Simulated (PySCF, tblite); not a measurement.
# H₂NOSe+: diradical character, part 3 of 4

tblite 0.8.0 and PySCF 2.14.0. Atoms count from 0. Earlier steps stand in the parts before.

## 14. Diradical character: CASSCF and SC-NEVPT2/def2-TZVP (2,2), geometry of multiplicity 1

The job: settings as JSON, then the geometry in Å.

```
{"job": {"kind": "cas", "basis": "def2-TZVP", "active": "magnetic"}, "charge": 1, "high_spin_multiplicity": 3}
N     -0.095980     0.268210    -0.168820
O     -1.243556     0.120728     0.346380
Se     1.079047    -0.953208     0.307312
H     -1.813702     0.852493     0.016392
H      2.091434    -0.282418    -0.535635
```

Method: CASSCF and SC-NEVPT2/def2-TZVP spin states, gas phase.

Output:

```text
start orbitals: natural orbitals of the high-spin HF determinant (converged)
active space: 2 electrons in 2 orbitals, 24 closed; orbitals optimised for multiplicities 3 1
macro   0  E = -2529.9393800386  dE =  0.000e+00  |g| = 2.165e-01
macro   1  E = -2529.9433773083  dE = -3.997e-03  |g| = 6.186e-02
macro   2  E = -2529.9442162396  dE = -8.389e-04  |g| = 4.773e-02
macro   3  E = -2529.9444138342  dE = -1.976e-04  |g| = 2.141e-02
macro   4  E = -2529.9444725980  dE = -5.876e-05  |g| = 6.984e-03
macro   5  E = -2529.9444830598  dE = -1.046e-05  |g| = 3.178e-03
macro   6  E = -2529.9444847473  dE = -1.688e-06  |g| = 1.504e-03
macro   7  E = -2529.9444851644  dE = -4.172e-07  |g| = 7.964e-04
macro   8  E = -2529.9444852195  dE = -5.504e-08  |g| = 2.965e-04
CASSCF converged, mean energy = -2529.9444852195
2S+1 = 3  root 0  E(CAS) = -2529.91865851  E(NEVPT2) = -2530.58456748  occupations 1.000 1.000
2S+1 = 1  root 0  E(CAS) = -2529.97031193  E(NEVPT2) = -2530.66235898  occupations 1.969 0.031
2S+1 = 1  root 1  E(CAS) = -2529.84844273  E(NEVPT2) = -2530.53824941  occupations 1.001 0.999
2S+1 = 1  root 2  E(CAS) = -2529.68689596  E(NEVPT2) = -2530.38082676  occupations 1.969 0.031
D(spin-spin) = 1.0681 cm-1, E/D = 0.063
D(spin-orbit) = -1.1387 cm-1, D(total) = 0.6956 cm-1, E/D = 0.270
```

Run time: 4.6 s. Hardware: 1 thread of Arm Neoverse V2, shared host; peak memory 0.52 GiB.

From this job:

```csv
quantity,value
low less high spin (NEVPT2),-48.8 kcal/mol
diradical index y0,0.03
zero-field D,0.696 cm⁻¹
```

## 15. Diradical character: CASSCF and SC-NEVPT2/def2-TZVP (4,4), geometry of multiplicity 1

The job: settings as JSON, then the geometry in Å.

```
{"job": {"kind": "cas", "basis": "def2-TZVP", "active": "natural", "max": 6, "thr": 0.006, "orbitals": "high"}, "charge": 1, "high_spin_multiplicity": 3}
N     -0.095980     0.268210    -0.168820
O     -1.243556     0.120728     0.346380
Se     1.079047    -0.953208     0.307312
H     -1.813702     0.852493     0.016392
H      2.091434    -0.282418    -0.535635
```

Level: CASSCF and SC-NEVPT2/def2-TZVP spin states, gas phase.

Output:

```text
start orbitals: natural orbitals of the high-spin HF determinant (converged)
active space: 4 electrons in 4 orbitals, 23 closed; orbitals optimised for multiplicities 3
macro   0  E = -2529.9318097869  dE =  0.000e+00  |g| = 4.322e-02
macro   1  E = -2529.9324561411  dE = -6.464e-04  |g| = 2.434e-02
macro   2  E = -2529.9328156154  dE = -3.595e-04  |g| = 1.744e-02
macro   3  E = -2529.9329189390  dE = -1.033e-04  |g| = 1.220e-02
macro   4  E = -2529.9330306932  dE = -1.118e-04  |g| = 7.917e-03
macro   5  E = -2529.9331871640  dE = -1.565e-04  |g| = 1.637e-02
macro   6  E = -2529.9328584487  step rejected
macro   7  E = -2529.9333980026  dE = -2.108e-04  |g| = 2.844e-02
macro   8  E = -2529.9323114764  step rejected
macro   9  E = -2529.9335947022  dE = -1.967e-04  |g| = 4.029e-02
macro  10  E = -2529.9339366524  dE = -3.420e-04  |g| = 4.646e-02
macro  11  E = -2529.9346924611  dE = -7.558e-04  |g| = 3.992e-02
macro  12  E = -2529.9354229906  dE = -7.305e-04  |g| = 2.980e-02
macro  13  E = -2529.9357891796  dE = -3.662e-04  |g| = 3.451e-02
macro  14  E = -2529.9360975999  dE = -3.084e-04  |g| = 5.491e-02
macro  15  E = -2529.9362843215  dE = -1.867e-04  |g| = 7.024e-02
macro  16  E = -2529.9365931329  dE = -3.088e-04  |g| = 3.445e-02
macro  17  E = -2529.9367622540  dE = -1.691e-04  |g| = 1.031e-02
macro  18  E = -2529.9368171178  dE = -5.486e-05  |g| = 8.417e-03
macro  19  E = -2529.9368495213  dE = -3.240e-05  |g| = 7.860e-03
macro  20  E = -2529.9368806142  dE = -3.109e-05  |g| = 6.210e-03
macro  21  E = -2529.9369014459  dE = -2.083e-05  |g| = 4.481e-03
macro  22  E = -2529.9369163634  dE = -1.492e-05  |g| = 3.478e-03
macro  23  E = -2529.9369253221  dE = -8.959e-06  |g| = 2.781e-03
macro  24  E = -2529.9369320030  dE = -6.681e-06  |g| = 2.389e-03
macro  25  E = -2529.9369359932  dE = -3.990e-06  |g| = 2.125e-03
macro  26  E = -2529.9369380012  dE = -2.008e-06  |g| = 1.441e-03
macro  27  E = -2529.9369387314  dE = -7.301e-07  |g| = 7.766e-04
macro  28  E = -2529.9369389335  dE = -2.022e-07  |g| = 4.143e-04
macro  29  E = -2529.9369389797  dE = -4.622e-08  |g| = 2.269e-04
CASSCF converged, mean energy = -2529.9369389797
2S+1 = 3  root 0  E(CAS) = -2529.93693898  E(NEVPT2) = -2530.57509253  occupations 1.973 1.000 1.000 0.027
2S+1 = 3  root 1  E(CAS) = -2529.73430173  E(NEVPT2) = -2530.47325533  occupations 1.865 1.057 0.974 0.105
2S+1 = 1  root 0  E(CAS) = -2529.97357019  E(NEVPT2) = -2530.64425314  occupations 1.972 1.940 0.063 0.025
2S+1 = 1  root 1  E(CAS) = -2529.86308121  E(NEVPT2) = -2530.52864450  occupations 1.974 1.043 0.964 0.020
2S+1 = 1  root 2  E(CAS) = -2529.72277621  E(NEVPT2) = -2530.39541867  occupations 1.870 1.819 0.263 0.048
D(spin-spin) = 1.1854 cm-1, E/D = 0.056
D(spin-orbit) = -8.2169 cm-1, D(total) = -8.0285 cm-1, E/D = 0.053
```

It took 4.1 s on 1 thread of Arm Neoverse V2, shared host; peak memory 0.33 GiB.

J and the spin gap of this run are not to be taken as properties: the orbitals were optimised for multiplicity 3 alone, so the other state lies too high.

## 16. Diradical character: HF/def2-TZVP, geometry of multiplicity 1

The job: settings as JSON, then the geometry in Å.

```
{"job": {"kind": "bs", "xc": "HF", "basis": "def2-TZVP", "rks": true, "grid": 1}, "charge": 1, "high_spin_multiplicity": 3}
N     -0.095980     0.268210    -0.168820
O     -1.243556     0.120728     0.346380
Se     1.079047    -0.953208     0.307312
H     -1.813702     0.852493     0.016392
H      2.091434    -0.282418    -0.535635
```

With the program's defaults for keys left out, this is: HF/def2-TZVP high-spin, broken-symmetry and restricted single points, gas phase.

Output:

```text
high-spin state, multiplicity 3
final grid: 46024 points
cycle   1  E = -2529.7761319398  dE = -2.240e-03  |g| = 5.084e-01  |ddm| = 1.467e+00
cycle   2  E = -2529.8761796528  dE = -1.000e-01  |g| = 3.289e-01  |ddm| = 5.951e-01
cycle   3  E = -2529.9240402732  dE = -4.786e-02  |g| = 8.675e-02  |ddm| = 2.003e-01
cycle   4  E = -2529.9315680085  dE = -7.528e-03  |g| = 4.319e-02  |ddm| = 1.050e-01
cycle   5  E = -2529.9342536942  dE = -2.686e-03  |g| = 2.375e-02  |ddm| = 5.814e-02
cycle   6  E = -2529.9355357797  dE = -1.282e-03  |g| = 1.051e-02  |ddm| = 5.156e-02
cycle   7  E = -2529.9358351751  dE = -2.994e-04  |g| = 5.386e-03  |ddm| = 2.684e-02
cycle   8  E = -2529.9359011231  dE = -6.595e-05  |g| = 2.760e-03  |ddm| = 1.220e-02
cycle   9  E = -2529.9359226886  dE = -2.157e-05  |g| = 9.671e-04  |ddm| = 8.848e-03
cycle  10  E = -2529.9359254472  dE = -2.759e-06  |g| = 3.716e-04  |ddm| = 2.939e-03
cycle  11  E = -2529.9359258419  dE = -3.948e-07  |g| = 1.247e-04  |ddm| = 1.197e-03
cycle  12  E = -2529.9359258784  dE = -3.644e-08  |g| = 6.775e-05  |ddm| = 2.590e-04
cycle  13  E = -2529.9359258920  dE = -1.365e-08  |g| = 3.647e-05  |ddm| = 1.872e-04
cycle  14  E = -2529.9359258959  dE = -3.932e-09  |g| = 1.808e-05  |ddm| = 1.068e-04
converged SCF energy = -2529.9359258959

broken-symmetry state, M_S = 0, start: spins of the second site flipped
final grid: 22576 points
cycle   1  E = -2529.9031078594  dE = -1.521e-02  |g| = 5.153e-02  |ddm| = 1.237e-01
cycle   2  E = -2529.9054737470  dE = -2.366e-03  |g| = 2.355e-02  |ddm| = 5.247e-02
cycle   3  E = -2529.9063416784  dE = -8.679e-04  |g| = 1.265e-02  |ddm| = 4.064e-02
cycle   4  E = -2529.9065298394  dE = -1.882e-04  |g| = 6.941e-03  |ddm| = 1.531e-02
cycle   5  E = -2529.9066762142  dE = -1.464e-04  |g| = 2.758e-03  |ddm| = 2.224e-02
cycle   6  E = -2529.9067051290  dE = -2.891e-05  |g| = 2.057e-03  |ddm| = 8.561e-03
cycle   7  E = -2529.9067230669  dE = -1.794e-05  |g| = 2.020e-03  |ddm| = 5.810e-03
cycle   8  E = -2529.9067198659  dE =  3.201e-06  |g| = 1.959e-03  |ddm| = 9.797e-04
cycle   9  E = -2529.9066943746  dE =  2.549e-05  |g| = 1.011e-03  |ddm| = 1.275e-02
cycle  10  E = -2529.9066918800  dE =  2.495e-06  |g| = 4.764e-04  |ddm| = 6.115e-03
cycle  11  E = -2529.9066923610  dE = -4.811e-07  |g| = 2.448e-04  |ddm| = 2.093e-03
cycle  12  E = -2529.9066925540  dE = -1.930e-07  |g| = 1.311e-04  |ddm| = 8.017e-04
cycle  13  E = -2529.9066926063  dE = -5.234e-08  |g| = 8.388e-05  |ddm| = 3.507e-04
cycle  14  E = -2529.9066926330  dE = -2.663e-08  |g| = 5.083e-05  |ddm| = 2.824e-04
cycle  15  E = -2529.9066926446  dE = -1.158e-08  |g| = 3.147e-05  |ddm| = 1.903e-04
cycle  16  E = -2529.9066926480  dE = -3.411e-09  |g| = 2.023e-05  |ddm| = 1.064e-04
converged SCF energy = -2529.9066926480

<S^2> high spin = 2.0380, broken symmetry = 1.0427
E(HS) - E(BS) = -6415.96 cm-1
J_noodleman = 6415.96 cm-1
J_unprojected = 3207.98 cm-1
J_yamaguchi = 6446.29 cm-1

restricted closed-shell singlet
final grid: 22576 points
cycle   1  E = -2529.9660316365  dE = -1.477e-02  |g| = 5.654e-02  |ddm| = 2.423e-01
cycle   2  E = -2529.9683565108  dE = -2.325e-03  |g| = 3.528e-02  |ddm| = 8.364e-02
cycle   3  E = -2529.9690640261  dE = -7.075e-04  |g| = 1.946e-02  |ddm| = 4.109e-02
cycle   4  E = -2529.9695407426  dE = -4.767e-04  |g| = 9.289e-03  |ddm| = 4.244e-02
cycle   5  E = -2529.9696589515  dE = -1.182e-04  |g| = 3.211e-03  |ddm| = 2.605e-02
cycle   6  E = -2529.9696754317  dE = -1.648e-05  |g| = 1.193e-03  |ddm| = 1.071e-02
cycle   7  E = -2529.9696771515  dE = -1.720e-06  |g| = 5.673e-04  |ddm| = 3.370e-03
cycle   8  E = -2529.9696774618  dE = -3.102e-07  |g| = 2.586e-04  |ddm| = 1.202e-03
cycle   9  E = -2529.9696775165  dE = -5.469e-08  |g| = 8.604e-05  |ddm| = 5.804e-04
cycle  10  E = -2529.9696775209  dE = -4.405e-09  |g| = 3.456e-05  |ddm| = 1.350e-04
converged SCF energy = -2529.9696775209
```

It took 2.7 s on 1 thread of Arm Neoverse V2, shared host; peak memory 0.33 GiB.

J and the spin gap of this run are not to be taken as properties: a closed-shell solution lies below the broken-symmetry one.

In short:

```csv
quantity,value
closed shell less high spin,-21.2 kcal/mol
```

## 17. Diradical character: LC-wPBE/def2-TZVP, geometry of multiplicity 1

The job: settings as JSON, then the geometry in Å.

```
{"job": {"kind": "bs", "xc": "LC-wPBE", "basis": "def2-TZVP", "rks": true, "grid": 1}, "charge": 1, "high_spin_multiplicity": 3}
N     -0.095980     0.268210    -0.168820
O     -1.243556     0.120728     0.346380
Se     1.079047    -0.953208     0.307312
H     -1.813702     0.852493     0.016392
H      2.091434    -0.282418    -0.535635
```

Level: LC-wPBE/def2-TZVP high-spin, broken-symmetry and restricted single points, gas phase.

Output:

```text
high-spin state, multiplicity 3
final grid: 22576 points
cycle   1  E = -2531.8888392673  dE = -3.086e-02  |g| = 1.376e-01  |ddm| = 2.080e-01
cycle   2  E = -2531.8916974706  dE = -2.858e-03  |g| = 1.016e-01  |ddm| = 1.130e-01
cycle   3  E = -2531.8938894204  dE = -2.192e-03  |g| = 2.208e-02  |ddm| = 4.885e-02
cycle   4  E = -2531.8943092560  dE = -4.198e-04  |g| = 1.138e-02  |ddm| = 2.279e-02
cycle   5  E = -2531.8945425962  dE = -2.333e-04  |g| = 4.960e-03  |ddm| = 2.114e-02
cycle   6  E = -2531.8945909680  dE = -4.837e-05  |g| = 2.528e-03  |ddm| = 1.080e-02
cycle   7  E = -2531.8946034273  dE = -1.246e-05  |g| = 1.152e-03  |ddm| = 5.197e-03
cycle   8  E = -2531.8946088320  dE = -5.405e-06  |g| = 5.914e-04  |ddm| = 3.925e-03
cycle   9  E = -2531.8946106189  dE = -1.787e-06  |g| = 2.490e-04  |ddm| = 2.668e-03
cycle  10  E = -2531.8946109423  dE = -3.233e-07  |g| = 1.328e-04  |ddm| = 1.080e-03
cycle  11  E = -2531.8946110374  dE = -9.509e-08  |g| = 7.572e-05  |ddm| = 5.954e-04
cycle  12  E = -2531.8946110778  dE = -4.047e-08  |g| = 5.482e-05  |ddm| = 3.691e-04
cycle  13  E = -2531.8946111052  dE = -2.733e-08  |g| = 5.112e-05  |ddm| = 2.795e-04
cycle  14  E = -2531.8946111176  dE = -1.248e-08  |g| = 4.927e-05  |ddm| = 1.271e-04
cycle  15  E = -2531.8946111355  dE = -1.783e-08  |g| = 4.893e-05  |ddm| = 1.816e-04
cycle  16  E = -2531.8946111554  dE = -1.992e-08  |g| = 4.883e-05  |ddm| = 2.031e-04
cycle  17  E = -2531.8946111715  dE = -1.615e-08  |g| = 4.883e-05  |ddm| = 1.646e-04
cycle  18  E = -2531.8946111720  dE = -5.143e-10  |g| = 4.883e-05  |ddm| = 5.317e-06
converged SCF energy = -2531.8946111720

broken-symmetry state, M_S = 0, start: spins of the second site flipped
final grid: 22576 points
cycle   1  E = -2531.8791450324  dE = -4.943e-03  |g| = 2.619e-02  |ddm| = 7.860e-02
cycle   2  E = -2531.8797420576  dE = -5.970e-04  |g| = 1.653e-02  |ddm| = 3.324e-02
cycle   3  E = -2531.8798913414  dE = -1.493e-04  |g| = 1.169e-02  |ddm| = 1.473e-02
cycle   4  E = -2531.8800122195  dE = -1.209e-04  |g| = 3.111e-03  |ddm| = 1.501e-02
cycle   5  E = -2531.8800552577  dE = -4.304e-05  |g| = 2.822e-03  |ddm| = 9.849e-03
cycle   6  E = -2531.8800942680  dE = -3.901e-05  |g| = 3.094e-03  |ddm| = 7.664e-03
cycle   7  E = -2531.8800358565  dE =  5.841e-05  |g| = 1.971e-03  |ddm| = 1.386e-02
cycle   8  E = -2531.8800150218  dE =  2.083e-05  |g| = 8.173e-04  |ddm| = 1.381e-02
cycle   9  E = -2531.8800163936  dE = -1.372e-06  |g| = 2.672e-04  |ddm| = 4.300e-03
cycle  10  E = -2531.8800168609  dE = -4.673e-07  |g| = 1.586e-04  |ddm| = 9.980e-04
cycle  11  E = -2531.8800170828  dE = -2.219e-07  |g| = 1.007e-04  |ddm| = 6.770e-04
cycle  12  E = -2531.8800173574  dE = -2.747e-07  |g| = 5.606e-05  |ddm| = 4.676e-04
cycle  13  E = -2531.8800173813  dE = -2.381e-08  |g| = 2.962e-05  |ddm| = 3.598e-04
cycle  14  E = -2531.8800173859  dE = -4.683e-09  |g| = 2.323e-05  |ddm| = 1.202e-04
converged SCF energy = -2531.8800173859

<S^2> high spin = 2.0137, broken symmetry = 1.0138
E(HS) - E(BS) = -3202.97 cm-1
J_noodleman = 3202.97 cm-1
J_unprojected = 1601.48 cm-1
J_yamaguchi = 3203.19 cm-1

restricted closed-shell singlet
final grid: 22576 points
cycle   1  E = -2531.9632216632  dE = -8.031e-03  |g| = 7.082e-02  |ddm| = 2.196e-01
cycle   2  E = -2531.9633762676  dE = -1.546e-04  |g| = 9.079e-02  |ddm| = 9.780e-02
cycle   3  E = -2531.9649849873  dE = -1.609e-03  |g| = 1.064e-02  |ddm| = 5.302e-02
cycle   4  E = -2531.9650968586  dE = -1.119e-04  |g| = 6.377e-03  |ddm| = 1.988e-02
cycle   5  E = -2531.9651368796  dE = -4.002e-05  |g| = 4.970e-03  |ddm| = 1.520e-02
cycle   6  E = -2531.9651453614  dE = -8.482e-06  |g| = 1.142e-03  |ddm| = 5.214e-03
cycle   7  E = -2531.9651471005  dE = -1.739e-06  |g| = 4.255e-04  |ddm| = 3.623e-03
cycle   8  E = -2531.9651472596  dE = -1.591e-07  |g| = 9.039e-05  |ddm| = 1.167e-03
cycle   9  E = -2531.9651472642  dE = -4.621e-09  |g| = 4.278e-05  |ddm| = 1.570e-04
converged SCF energy = -2531.9651472642
```

Run time: 16 s. Hardware: 1 thread of Arm Neoverse V2, shared host; peak memory 0.45 GiB.

J and the spin gap of this run are not to be taken as properties: a closed-shell solution lies below the broken-symmetry one.

From this job:

```csv
quantity,value
closed shell less high spin,-44.3 kcal/mol
```

## 18. Diradical character: TPSSh/def2-TZVP, geometry of multiplicity 1

The job: settings as JSON, then the geometry in Å.

```
{"job": {"kind": "bs", "xc": "TPSSh", "basis": "def2-TZVP", "rks": true, "grid": 2}, "charge": 1, "high_spin_multiplicity": 3}
N     -0.095980     0.268210    -0.168820
O     -1.243556     0.120728     0.346380
Se     1.079047    -0.953208     0.307312
H     -1.813702     0.852493     0.016392
H      2.091434    -0.282418    -0.535635
```

Method: TPSSh/def2-TZVP high-spin, broken-symmetry and restricted single points, gas phase.

Output:

```text
high-spin state, multiplicity 3
final grid: 46024 points
cycle   1  E = -2532.2379921905  dE = -2.914e-02  |g| = 1.824e-01  |ddm| = 2.782e-01
cycle   2  E = -2532.2149307015  dE =  2.306e-02  |g| = 2.898e-01  |ddm| = 2.426e-01
cycle   3  E = -2532.2454416148  dE = -3.051e-02  |g| = 6.905e-02  |ddm| = 1.935e-01
cycle   4  E = -2532.2474529619  dE = -2.011e-03  |g| = 9.513e-03  |ddm| = 4.154e-02
cycle   5  E = -2532.2474877635  dE = -3.480e-05  |g| = 6.665e-03  |ddm| = 1.168e-02
cycle   6  E = -2532.2475073110  dE = -1.955e-05  |g| = 3.040e-03  |ddm| = 7.114e-03
cycle   7  E = -2532.2475119095  dE = -4.598e-06  |g| = 6.517e-04  |ddm| = 3.262e-03
cycle   8  E = -2532.2475122166  dE = -3.072e-07  |g| = 2.332e-04  |ddm| = 1.075e-03
cycle   9  E = -2532.2475122971  dE = -8.049e-08  |g| = 1.002e-04  |ddm| = 6.718e-04
cycle  10  E = -2532.2475123648  dE = -6.766e-08  |g| = 8.514e-05  |ddm| = 8.046e-04
cycle  11  E = -2532.2475124143  dE = -4.952e-08  |g| = 7.962e-05  |ddm| = 6.175e-04
cycle  12  E = -2532.2475125285  dE = -1.142e-07  |g| = 7.574e-05  |ddm| = 1.488e-03
cycle  13  E = -2532.2475129140  dE = -3.856e-07  |g| = 6.721e-05  |ddm| = 5.753e-03
cycle  14  E = -2532.2475132208  dE = -3.067e-07  |g| = 5.146e-05  |ddm| = 5.947e-03
cycle  15  E = -2532.2475135052  dE = -2.844e-07  |g| = 8.511e-05  |ddm| = 9.210e-03
cycle  16  E = -2532.2475134919  dE =  1.335e-08  |g| = 7.241e-05  |ddm| = 7.386e-04
cycle  17  E = -2532.2475134630  dE =  2.887e-08  |g| = 4.488e-05  |ddm| = 1.354e-03
cycle  18  E = -2532.2475135541  dE = -9.112e-08  |g| = 7.379e-05  |ddm| = 5.436e-03
cycle  19  E = -2532.2475135742  dE = -2.014e-08  |g| = 1.798e-05  |ddm| = 3.184e-03
cycle  20  E = -2532.2475135746  dE = -3.529e-10  |g| = 5.792e-06  |ddm| = 2.526e-04
converged SCF energy = -2532.2475135746

broken-symmetry state, M_S = 0, start: spins of the second site flipped
final grid: 46024 points
cycle   1  E = -2532.3049754421  dE = -7.500e-02  |g| = 1.554e-01  |ddm| = 9.694e-01
cycle   2  E = -2532.2436110516  dE =  6.136e-02  |g| = 3.706e-01  |ddm| = 4.525e-01
cycle   3  E = -2532.3226529085  dE = -7.904e-02  |g| = 4.499e-02  |ddm| = 3.225e-01
cycle   4  E = -2532.3236722262  dE = -1.019e-03  |g| = 2.994e-02  |ddm| = 5.480e-02
cycle   5  E = -2532.3239795225  dE = -3.073e-04  |g| = 2.320e-02  |ddm| = 3.288e-02
cycle   6  E = -2532.3243166201  dE = -3.371e-04  |g| = 7.427e-03  |ddm| = 2.467e-02
cycle   7  E = -2532.3244300987  dE = -1.135e-04  |g| = 4.349e-03  |ddm| = 1.926e-02
cycle   8  E = -2532.3245056287  dE = -7.553e-05  |g| = 2.329e-03  |ddm| = 2.098e-02
cycle   9  E = -2532.3245351021  dE = -2.947e-05  |g| = 7.639e-04  |ddm| = 1.769e-02
cycle  10  E = -2532.3245383093  dE = -3.207e-06  |g| = 2.782e-04  |ddm| = 6.223e-03
cycle  11  E = -2532.3245385641  dE = -2.548e-07  |g| = 1.299e-04  |ddm| = 1.619e-03
cycle  12  E = -2532.3245385760  dE = -1.190e-08  |g| = 1.693e-04  |ddm| = 4.022e-04
cycle  13  E = -2532.3245385928  dE = -1.682e-08  |g| = 4.683e-05  |ddm| = 1.682e-04
cycle  14  E = -2532.3245385965  dE = -3.650e-09  |g| = 2.140e-05  |ddm| = 1.043e-04
converged SCF energy = -2532.3245385965

<S^2> high spin = 2.0091, broken symmetry = 0.0000
E(HS) - E(BS) = 16905.04 cm-1
J_noodleman = -16905.04 cm-1
J_unprojected = -8452.52 cm-1
J_yamaguchi = -8414.34 cm-1

restricted closed-shell singlet
final grid: 46024 points
cycle   1  E = -2532.3214459300  dE = -5.246e-03  |g| = 1.062e-01  |ddm| = 3.068e-01
cycle   2  E = -2532.2884092623  dE =  3.304e-02  |g| = 3.618e-01  |ddm| = 3.668e-01
cycle   3  E = -2532.3243725664  dE = -3.596e-02  |g| = 2.748e-02  |ddm| = 2.903e-01
cycle   4  E = -2532.3245124121  dE = -1.398e-04  |g| = 1.179e-02  |ddm| = 2.266e-02
cycle   5  E = -2532.3245338637  dE = -2.145e-05  |g| = 4.912e-03  |ddm| = 7.631e-03
cycle   6  E = -2532.3245384415  dE = -4.578e-06  |g| = 9.480e-04  |ddm| = 3.157e-03
cycle   7  E = -2532.3245385774  dE = -1.359e-07  |g| = 2.745e-04  |ddm| = 5.928e-04
cycle   8  E = -2532.3245385999  dE = -2.255e-08  |g| = 1.565e-05  |ddm| = 2.503e-04
cycle   9  E = -2532.3245386000  dE = -6.776e-11  |g| = 5.455e-06  |ddm| = 2.370e-05
converged SCF energy = -2532.3245386000
```

It took 24 s on 1 thread of Arm Neoverse V2, shared host; peak memory 0.48 GiB.

The broken-symmetry state collapsed to a closed shell, so its J has no meaning.

In short:

```csv
quantity,value
closed shell less high spin,-48.3 kcal/mol
```

[end of part 3 of 4]
